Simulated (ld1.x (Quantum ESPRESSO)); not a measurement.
# Rhenium: generating and testing a TM potential

Aim: build the potential from the settings below, then test how well it stands in for the atom: other configurations, scattering, ghost states and the plane-wave cutoff that it needs.

Method: ld1.x (Quantum ESPRESSO) 7.5, PBEsol, scalar-relativistic.

### 1 The atom and the settings

The settings as typed:

| Quantity | Value |
| --- | --- |
| element | rhenium (Re, Z = 75) |
| type | norm-conserving Troullier–Martins (Kleinman–Bylander form) |
| frozen core | [Xe] 4f14 |
| valence charge | 7 |
| reference configuration | 5d5 6s2 6p0 |
| partial waves | 6s (bound): rc 2.10 bohr; 6p (bound, empty): rc 2.95 bohr; 5d (bound): rc 1.45 bohr |
| local potential | the d channel |
| core correction | not asked for |

The outer shells as boxes (Hund's rule for the drawing; the calculation is spin-unpolarised):

```
[Xe] core
4f [↑↓][↑↓][↑↓][↑↓][↑↓][↑↓][↑↓]
5d [↑ ][↑ ][↑ ][↑ ][↑ ]
6s [↑↓]
6p [  ][  ][  ]
```

The nodes and maxima of the atom's own shells, from an earlier all-electron run, set the scale for the radii.

All-electron outer shells of the reference configuration (PBEsol, scalar-relativistic, ld1.x):

```json
{"shell": "5p", "level (eV)": "-47.03", "outermost node (bohr)": "0.56", "outermost maximum (bohr)": "1.06"}
{"shell": "4f", "level (eV)": "-42.34", "outermost node (bohr)": "–", "outermost maximum (bohr)": "0.41"}
{"shell": "6s", "level (eV)": "-5.98", "outermost node (bohr)": "1.24", "outermost maximum (bohr)": "2.57"}
{"shell": "5d", "level (eV)": "-5.40", "outermost node (bohr)": "0.62", "outermost maximum (bohr)": "1.43"}
{"shell": "6p", "level (eV)": "-1.29", "outermost node (bohr)": "1.48", "outermost maximum (bohr)": "3.61"}
```

### 2 Generation

Contents of Re.in:

```
 &input
   title='Re', zed=75., rel=1, dft='PBESOL', iswitch=3,
   config='[Xe] 4f14 5d5 6s2 6p0',
   nld=3, rlderiv=3.20, eminld=-2.0, emaxld=5.0, deld=0.02
 /
 &inputp
   pseudotype=2, tm=.true., lloc=2,
   nlcc=.false.,
   file_pseudopw='Re.UPF', file_wfcaegen='ae.wfc', file_wfcncgen='nc.wfc', file_beta='beta', file_chi='chi'
 /
3
6S  1  0   2.00   0.00  2.10  2.10  0.0
6P  2  1   0.00   0.00  2.95  2.95  0.0
5D  3  2   5.00   0.00  1.45  1.45  0.0
 &test
   configts(1)='5d5 6s2 6p0'
 /
```

The run is started by

```
ld1.x < Re.in > Re.out
```

Output in Re.out (without the banner and most projector matrices):

```text
     Program LD1 v.7.5
     --------------------------- All-electron run ----------------------------

     Re
     scalar relativistic calculation

     atomic number is 75.00
     dft =PBESOL   lsd =0 sic =0 latt =0  beta=0.20 tr2=1.0E-14
     Exchange-correlation= PBESOL
                           (   1   4  10   8   0   0   0)
     mesh =1275 r(mesh) = 100.23444 a.u. xmin = -7.00 dx = 0.01250
     1 Ry =  13.60569312 eV, c = 137.03599908

     n l     nl                  e(Ry)          e(Ha)          e(eV)
     1 0     1S 1( 2.00)     -5265.5459     -2632.7729    -71641.4012
     2 0     2S 1( 2.00)      -912.9627      -456.4814    -12421.4910
     2 1     2P 1( 6.00)      -796.7506      -398.3753    -10840.3439
     3 0     3S 1( 2.00)      -211.3515      -105.6757     -2875.5831
     3 1     3P 1( 6.00)      -177.0919       -88.5460     -2409.4580
     4 0     4S 1( 2.00)       -44.0818       -22.0409      -599.7640
     4 1     4P 1( 6.00)       -32.8450       -16.4225      -446.8787
     3 2     3D 1(10.00)      -138.2590       -69.1295     -1881.1096
     5 0     5S 1( 2.00)        -6.2688        -3.1344       -85.2917
     5 1     5P 1( 6.00)        -3.4567        -1.7284       -47.0313
     4 2     4D 1(10.00)       -18.7546        -9.3773      -255.1689
     4 3     4F 1(14.00)        -3.1123        -1.5562       -42.3453
     5 2     5D 1( 5.00)        -0.3968        -0.1984        -5.3984
     6 0     6S 1( 2.00)        -0.4395        -0.2198        -5.9804
     6 1     6P 1( 0.00)        -0.0945        -0.0473        -1.2860

     final scf error:  6.8E-15 reached in  26 iterations

     Etot =  -33374.768986 Ry,  -16687.384493 Ha, -454086.864870 eV

     Ekin =   36886.628512 Ry,   18443.314256 Ha,  501868.147879 eV
     Encl =  -82633.710760 Ry,  -41316.855380 Ha,-1124288.910215 eV
     Eh   =   13023.373564 Ry,    6511.686782 Ha,  177192.024134 eV
     Exc  =    -651.060302 Ry,    -325.530151 Ha,   -8858.126668 eV

     normalization and overlap integrals

     s(1S/1S) =  1.000000  <r> =   0.0180  <r2> =    0.0004  r(max) =   0.0112
     s(2S/2S) =  1.000000  <r> =   0.0762  <r2> =    0.0069  r(max) =   0.0644
     s(2P/2P) =  1.000000  <r> =   0.0684  <r2> =    0.0057  r(max) =   0.0527
     s(3S/3S) =  1.000000  <r> =   0.1975  <r2> =    0.0446  r(max) =   0.1818
     s(3P/3P) =  1.000000  <r> =   0.1979  <r2> =    0.0454  r(max) =   0.1795
     s(4S/4S) =  1.000000  <r> =   0.4406  <r2> =    0.2192  r(max) =   0.4148
     s(4P/4P) =  1.000000  <r> =   0.4687  <r2> =    0.2499  r(max) =   0.4306
     s(3D/3D) =  1.000000  <r> =   0.1793  <r2> =    0.0377  r(max) =   0.1470
     s(5S/5S) =  1.000000  <r> =   1.0353  <r2> =    1.2042  r(max) =   0.9347
     s(5P/5P) =  1.000000  <r> =   1.2079  <r2> =    1.6547  r(max) =   1.0592
     s(4D/4D) =  1.000000  <r> =   0.5001  <r2> =    0.2897  r(max) =   0.4415
     s(4F/4F) =  1.000000  <r> =   0.5806  <r2> =    0.4194  r(max) =   0.4148
     s(5D/5D) =  1.000000  <r> =   1.9310  <r2> =    4.5384  r(max) =   1.4298
     s(6S/6S) =  1.000000  <r> =   3.0571  <r2> =   10.6852  r(max) =   2.5728
     s(6P/6P) =  1.000000  <r> =   4.7027  <r2> =   26.2056  r(max) =   3.6057

     ------------------------ End of All-electron run ------------------------

     --------------------- Generating NC pseudopotential ---------------------

      Generating local pot.: lloc=2, matching radius rcloc =   1.4500

      Wfc   6S  rcut= 2.080  Using Troullier-Martins method

      Wfc   6P  rcut= 2.952  Using Troullier-Martins method

     ------------------- End of pseudopotential generation -------------------

     [... the all-electron block is printed once more ...]


     Computing logarithmic derivative in   3.20202
     Message from routine run_pseudo:
     Warning: convergence not achieved
     Computing logarithmic derivative in   3.20202
     Computing the partial wave expansion
     R is outside the sphere for l=    0 j= 0.00
     R is outside the sphere for l=    1 j= 0.00
       no projector for channel:   2

     ---------------------- Testing the pseudopotential ----------------------

     Re
     scalar relativistic calculation

     atomic number is 75.00   valence charge is  7.00
     dft =PBESOL   lsd =0 sic =0 latt =0  beta=0.20 tr2=1.0E-14
     mesh =1275 r(mesh) = 100.23444 xmin = -7.00 dx = 0.01250

     n l     nl             e AE (Ry)        e PS (Ry)    De AE-PS (Ry)
     3 2     5D   1( 5.00)       -0.39678       -0.39676       -0.00001
     1 0     6S   1( 2.00)       -0.43955       -0.43955       -0.00000
     2 1     6P   1( 0.00)       -0.09452       -0.09452       -0.00000

     eps = 3.3E-11  iter =201

     Etot =  -33374.768986 Ry,  -16687.384493 Ha, -454086.864870 eV
     Etotps =   -21.404407 Ry,     -10.702204 Ha,    -291.221795 eV

     Ekin =      18.132271 Ry,       9.066136 Ha,     246.702115 eV
     Encl =     -56.102071 Ry,     -28.051035 Ha,    -763.307557 eV
     Ehrt =      19.865893 Ry,       9.932947 Ha,     270.289247 eV
     Ecxc =      -4.380367 Ry,      -2.190183 Ha,     -59.597923 eV
     Epseu=       1.079866 Ry,       0.539933 Ha,      14.692323 eV

     ---------------------- End of pseudopotential test ----------------------
```

Wall time 3.3 s (1 thread of Neoverse-V2, shared host). (Generation and the later configuration tests together.)

Partial waves on a coarse radial grid (AE all-electron, PS pseudo):

| r (bohr) | 5d AE | 5d PS | 6p AE | 6p PS |
| --- | --- | --- | --- | --- |
| 0.148 | 0.1873 | 0.0047 | -0.0809 | 0.0014 |
| 0.295 | -0.2639 | 0.0350 | 0.0885 | 0.0054 |
| 0.443 | -0.3111 | 0.1084 | 0.0904 | 0.0123 |
| 0.590 | -0.0554 | 0.2256 | -0.0395 | 0.0220 |
| 0.738 | 0.2437 | 0.3733 | -0.1508 | 0.0346 |
| 0.885 | 0.4803 | 0.5227 | -0.1986 | 0.0503 |
| 1.033 | 0.6395 | 0.6480 | -0.1906 | 0.0692 |
| 1.180 | 0.7294 | 0.7302 | -0.1452 | 0.0913 |
| 1.328 | 0.7689 | 0.7689 | -0.0789 | 0.1169 |
| 1.475 | 0.7730 | 0.7730 | -0.0046 | 0.1457 |
| 1.623 | 0.7543 | 0.7543 | 0.0707 | 0.1779 |
| 1.770 | 0.7219 | 0.7219 | 0.1417 | 0.2126 |
| 1.918 | 0.6815 | 0.6815 | 0.2068 | 0.2497 |
| 2.065 | 0.6377 | 0.6377 | 0.2643 | 0.2876 |
| 2.213 | 0.5926 | 0.5926 | 0.3147 | 0.3255 |
| 2.360 | 0.5483 | 0.5483 | 0.3574 | 0.3615 |
| 2.508 | 0.5052 | 0.5052 | 0.3935 | 0.3946 |
| 2.655 | 0.4645 | 0.4645 | 0.4229 | 0.4231 |
| 2.802 | 0.4262 | 0.4262 | 0.4466 | 0.4466 |
| 2.950 | 0.3901 | 0.3901 | 0.4652 | 0.4652 |
| 3.098 | 0.3566 | 0.3566 | 0.4790 | 0.4790 |
| 3.245 | 0.3258 | 0.3258 | 0.4886 | 0.4886 |
| 3.393 | 0.2971 | 0.2971 | 0.4945 | 0.4945 |
| 3.540 | 0.2708 | 0.2708 | 0.4972 | 0.4972 |
| 3.688 | 0.2465 | 0.2465 | 0.4971 | 0.4971 |
| 3.835 | 0.2244 | 0.2244 | 0.4945 | 0.4945 |

### 3 Transferability test

Contents of Re.test.in:

```
 &input
   title='Re', zed=75., rel=1, dft='PBESOL', iswitch=2,
   config='[Xe] 4f14 5d5 6s2 6p0'
 /
 &test
   file_pseudo='Re.UPF', nconf=8,
   configts(1)='5d5 6s2 6p0',
   configts(2)='5d5 6s1 6p0',
   configts(3)='5d5 6s0 6p0',
   configts(4)='5d4 6s0 6p0',
   configts(5)='5d4 6s2 6p0',
   configts(6)='5d5 6s0 6p1',
   configts(7)='5d5 6s1 6p1',
   configts(8)='5d4 6s2 6p1'
 /
```

The run is started by

```
ld1.x < Re.test.in > Re.test.out
```

Re.test.out, the pseudopotential blocks, each with the warnings that came before it:

```text
     Warning: convergence not achieved
     ---------------------- Testing the pseudopotential ----------------------

     Re
     scalar relativistic calculation

     atomic number is 75.00   valence charge is  7.00
     dft =PBESOL   lsd =0 sic =0 latt =0  beta=0.20 tr2=1.0E-14
     mesh =1275 r(mesh) = 100.23444 xmin = -7.00 dx = 0.01250

     n l     nl             e AE (Ry)        e PS (Ry)    De AE-PS (Ry)
     3 2     5D   1( 5.00)       -0.39678       -0.39676       -0.00001
     1 0     6S   1( 2.00)       -0.43955       -0.43955       -0.00000
     2 1     6P   1( 0.00)       -0.09452       -0.09452       -0.00000

     eps = 4.2E-10  iter =201

     Etot =  -33374.768986 Ry,  -16687.384493 Ha, -454086.864870 eV
     Etotps =   -21.404407 Ry,     -10.702204 Ha,    -291.221795 eV

     Ekin =      18.132271 Ry,       9.066136 Ha,     246.702115 eV
     Encl =     -56.102071 Ry,     -28.051035 Ha,    -763.307557 eV
     Ehrt =      19.865893 Ry,       9.932947 Ha,     270.289247 eV
     Ecxc =      -4.380367 Ry,      -2.190183 Ha,     -59.597923 eV
     Epseu=       1.079866 Ry,       0.539933 Ha,      14.692323 eV

     ---------------------- End of pseudopotential test ----------------------

     Warning: convergence not achieved
     Warning: n=2, l=1 expected 0 nodes, found 1
     ---------------------- Testing the pseudopotential ----------------------

     Re
     [...]
     n l     nl             e AE (Ry)        e PS (Ry)    De AE-PS (Ry)
     3 2     5D   1( 5.00)       -0.95461       -0.95437       -0.00024
     1 0     6S   1( 1.00)       -0.93554       -0.93571        0.00017
     2 1     6P   1( 0.00)       -0.50957       -0.59846        0.08889  !

     eps = 1.7E-10  iter =201

     Etot =  -33374.086003 Ry,  -16687.043002 Ha, -454077.572420 eV
     Etotps =   -20.721019 Ry,     -10.360509 Ha,    -281.923819 eV
     dEtot_ae =       0.682982 Ry
     dEtot_ps =       0.683389 Ry,   Delta E=      -0.000406 Ry

     [...]
     ---------------------- End of pseudopotential test ----------------------

     ---------------------- Testing the pseudopotential ----------------------

     Re
     [...]
     n l     nl             e AE (Ry)        e PS (Ry)    De AE-PS (Ry)
     3 2     5D   1( 5.00)       -1.57624       -1.57411       -0.00213
     1 0     6S   1( 0.00)       -1.47335       -1.47021       -0.00315
     2 1     6P   1( 0.00)       -0.97572       -1.25071        0.27498  !

     eps = 2.3E-15  iter = 11

     Etot =  -33372.884760 Ry,  -16686.442380 Ha, -454061.228673 eV
     Etotps =   -19.520248 Ry,      -9.760124 Ha,    -265.586498 eV
     dEtot_ae =       1.884226 Ry
     dEtot_ps =       1.884160 Ry,   Delta E=       0.000066 Ry

     [...]
     ---------------------- End of pseudopotential test ----------------------

     ---------------------- Testing the pseudopotential ----------------------

     Re
     [...]
     n l     nl             e AE (Ry)        e PS (Ry)    De AE-PS (Ry)
     3 2     5D   1( 4.00)       -2.43189       -2.43348        0.00159
     1 0     6S   1( 0.00)       -2.15626       -2.14742       -0.00884  !
     2 1     6P   1( 0.00)       -1.56594       -1.56594        0.00000

     eps = 1.3E-16  iter =  7

     Etot =  -33370.888725 Ry,  -16685.444363 Ha, -454034.071240 eV
     Etotps =   -17.524344 Ry,      -8.762172 Ha,    -238.430846 eV
     dEtot_ae =       3.880260 Ry
     dEtot_ps =       3.880063 Ry,   Delta E=       0.000197 Ry

     [...]
     ---------------------- End of pseudopotential test ----------------------

     Warning: convergence not achieved
     ---------------------- Testing the pseudopotential ----------------------

     Re
     [...]
     n l     nl             e AE (Ry)        e PS (Ry)    De AE-PS (Ry)
     3 2     5D   1( 4.00)       -1.09542       -1.09973        0.00431
     1 0     6S   1( 2.00)       -1.00932       -1.00956        0.00024
     2 1     6P   1( 0.00)       -0.55515       -0.55515        0.00000

     eps = 3.2E-10  iter =201

     Etot =  -33374.033878 Ry,  -16687.016939 Ha, -454076.863221 eV
     Etotps =   -20.667490 Ry,     -10.333745 Ha,    -281.195529 eV
     dEtot_ae =       0.735108 Ry
     dEtot_ps =       0.736917 Ry,   Delta E=      -0.001809 Ry

     [...]
     ---------------------- End of pseudopotential test ----------------------

     BEWARE! Errors in PS-KS equations
     Warning: n=3, l=2 expected 0 nodes, found 1
     ---------------------- Testing the pseudopotential ----------------------

     Re
     [...]
     n l     nl             e AE (Ry)        e PS (Ry)    De AE-PS (Ry)
     3 2     5D   1( 5.00)       -1.05350       -1.57411        0.52061  !
     1 0     6S   1( 0.00)       -1.00649       -1.30844        0.30195  !
     2 1     6P   1( 1.00)       -0.56928       -0.69154        0.12225  !

     eps = 2.1E-15  iter = 42

     Etot =  -33373.654458 Ry,  -16686.827229 Ha, -454071.700953 eV
     Etotps =   -20.211785 Ry,     -10.105893 Ha,    -274.995348 eV
     dEtot_ae =       1.114527 Ry
     dEtot_ps =       1.192622 Ry,   Delta E=      -0.078095 Ry

     [...]
     ---------------------- End of pseudopotential test ----------------------

     Warning: convergence not achieved
     ---------------------- Testing the pseudopotential ----------------------

     Re
     [...]
     n l     nl             e AE (Ry)        e PS (Ry)    De AE-PS (Ry)
     3 2     5D   1( 5.00)       -0.50956       -0.51172        0.00216
     1 0     6S   1( 1.00)       -0.52263       -0.52303        0.00040
     2 1     6P   1( 1.00)       -0.15586       -0.15591        0.00005

     eps = 7.0E-10  iter =201

     Etot =  -33374.413070 Ry,  -16687.206535 Ha, -454082.022393 eV
     Etotps =   -21.048270 Ry,     -10.524135 Ha,    -286.376303 eV
     dEtot_ae =       0.355915 Ry
     dEtot_ps =       0.356137 Ry,   Delta E=      -0.000222 Ry

     [...]
     ---------------------- End of pseudopotential test ----------------------

     Warning: convergence not achieved
     ---------------------- Testing the pseudopotential ----------------------

     Re
     [...]
     n l     nl             e AE (Ry)        e PS (Ry)    De AE-PS (Ry)
     3 2     5D   1( 4.00)       -0.62612       -1.09973        0.47361  !
     1 0     6S   1( 2.00)       -0.57352       -1.00956        0.43604  !
     2 1     6P   1( 1.00)       -0.17608       -0.17608        0.00000

     eps = 2.1E-12  iter =201

     Etot =  -33374.393836 Ry,  -16687.196918 Ha, -454081.760703 eV
     Etotps =   -20.843567 Ry,     -10.421784 Ha,    -283.591176 eV
     dEtot_ae =       0.375149 Ry
     dEtot_ps =       0.560840 Ry,   Delta E=      -0.185691 Ry

     [...]
     ---------------------- End of pseudopotential test ----------------------
```

2 tests gave no usable energy difference (5d5 6s0 6p1; 5d4 6s2 6p1).

The tests as a table, with energies relative to 5d5 6s2 6p0. A star marks tests that logged a warning.

```tsv
valence configuration	charge	ΔE all-electron (eV)	error AE − PS (meV)
5d5 6s1 6p0 *	+1	9.292	-5.5
5d5 6s0 6p0	+2	25.636	+0.9
5d4 6s0 6p0	+3	52.794	+2.7
5d4 6s2 6p0 *	+1	10.002	-25
5d5 6s1 6p1 *	0	4.842	-3.0
```

### 4 Does it scatter like the atom?

Taken from the files of the generation run. The phase is arctan(r·u′/u) with u = r·R, unwrapped, with energies in Ry. A pole is an energy at which the radial function vanishes at the test radius. The pseudo phase is shifted by a multiple of π to meet the all-electron one at the reference energy. Levels narrower than the energy grid can be missing from the poles. The last column is the largest difference on the grid between −1 and +1 Ry.

| channel | radius (bohr) | reference (Ry) | poles AE | poles PS | window around the reference with phases within 0.05 rad (Ry) | largest difference near zero (rad) |
| --- | --- | --- | --- | --- | --- | --- |
| s | 3.20 | -0.44 | 0.58 | 0.58 | below 2.3 | 0.001 |
| p | 3.20 | -0.09 | 1.74 | -0.48, 1.80 | -0.4 to 3.7 | 3.121 |
| d | 3.20 | -0.40 | -0.19, 3.82 | -0.19, 3.79 | the whole range | 0.001 |

Phases (rad) along the scan:

| E (Ry) | p AE | p PS | d AE | d PS |
| --- | --- | --- | --- | --- |
| -2.00 | 1.326 | 4.460 | 1.343 | 1.342 |
| -1.52 | 1.280 | 4.412 | 1.300 | 1.300 |
| -1.04 | 1.199 | 4.327 | 1.208 | 1.208 |
| -0.56 | 1.017 | 4.092 | 0.424 | 0.423 |
| -0.08 | 0.357 | 0.357 | -1.651 | -1.651 |
| 0.40 | -0.976 | -0.958 | -1.836 | -1.836 |
| 0.88 | -1.370 | -1.357 | -2.041 | -2.042 |
| 1.36 | -1.508 | -1.498 | -2.643 | -2.651 |
| 1.84 | -1.585 | -1.577 | -3.975 | -3.984 |
| 2.32 | -1.644 | -1.638 | -4.425 | -4.429 |
| 2.80 | -1.704 | -1.702 | -4.576 | -4.578 |
| 3.28 | -1.785 | -1.793 | -4.654 | -4.656 |
| 3.76 | -1.936 | -1.996 | -4.707 | -4.709 |
| 4.24 | -2.415 | -2.940 | -4.750 | -4.753 |
| 4.72 | -3.844 | -4.239 | -4.792 | -4.797 |

### 5 Plane-wave convergence, by spherical Bessel functions

A separate test, outside the generator: the pseudo-atom's Hamiltonian at the reference potential is diagonalised in spherical Bessel functions j_l(qr) that vanish at 20 bohr, with q² up to the cutoff.

All-electron valence levels (Ry): 6s -0.4395, 6p -0.0945, 5d -0.3968. The lowest levels of each channel (Ry) by cutoff; the last column sums, over occupied levels, occupation times the distance from the level at 400 Ry. A positive value at high cutoff is not a bound level.

| cutoff (Ry) | s #1 | s #2 | p #1 | p #2 | d #1 | f #1 | Σ f·Δε (mRy) |
| --- | --- | --- | --- | --- | --- | --- | --- |
| 8 | -1.0123 | -0.3877 | -0.0945 | 0.0512 | -0.0678 | 0.1120 | 1748.8 |
| 12 | -2.2535 | -0.4294 | -0.0945 | 0.0510 | -0.2141 | 0.1120 | 933.5 |
| 15 | -2.5875 | -0.4349 | -0.1888 | -0.0945 | -0.2781 | 0.1120 | 602.5 |
| 21 | -2.8510 | -0.4379 | -0.4207 | -0.0945 | -0.3713 | 0.1120 | 130.5 |
| 30 | -2.8606 | -0.4385 | -0.4796 | -0.0945 | -0.3943 | 0.1120 | 14.0 |
| 35 | -2.8635 | -0.4391 | -0.4811 | -0.0945 | -0.3962 | 0.1120 | 3.8 |
| 45 | -2.8667 | -0.4393 | -0.4815 | -0.0945 | -0.3963 | 0.1120 | 2.8 |
| 55 | -2.8668 | -0.4394 | -0.4825 | -0.0945 | -0.3966 | 0.1120 | 1.2 |
| 60 | -2.8668 | -0.4395 | -0.4828 | -0.0945 | -0.3967 | 0.1120 | 0.6 |
| 80 | -2.8669 | -0.4395 | -0.4830 | -0.0945 | -0.3968 | 0.1120 | 0.1 |
| 400 | -2.8670 | -0.4395 | -0.4830 | -0.0945 | -0.3968 | 0.1120 | 0.0 |

The sum stays within 10 mRy from 35 Ry and within 1 mRy from 60 Ry. The sum leaves out empty levels, which can need more. Ghost test: ghost states, bound below the all-electron valence or empty levels of the same l: s at -39.0 eV, p at -6.6 eV.

### 6 Summary of results

```
                                                quantity                                                                        value
               cutoffs for 10 and 1 mRy, occupied levels                                                              35 Ry and 60 Ry
                                            bound ghosts                                                s at -39.01 eV, p at -6.57 eV
                            largest test error (AE − PS)  -25 meV, for 5d4 6s2 6p0 (one of 6 tests with a warning) (2 tests unsolved)
largest phase difference near zero energy, channels read                                                                    3.121 rad
```

In words: It has a bound ghost (s, p), a state that the atom doesn't have, and that rules the file out. By total energies transferability is good where solved: the largest error is 25 meV on 10.0 eV, for 5d4 6s2 6p0. Atomic tests can pass in spite of a ghost, since they solve only for the levels asked. Of the tests 2 gave no usable energy difference, which is a warning in itself. The potential is soft on the atom at that tolerance: the looser tolerance needs 35 Ry. Of the channels read, p scatters worst near zero energy, by up to 3.12 rad. A step near π is an extra or missing state, not a misfit of shape. The pseudo curves have a pole with no partner nearby in the atom's: p at -0.48 Ry.
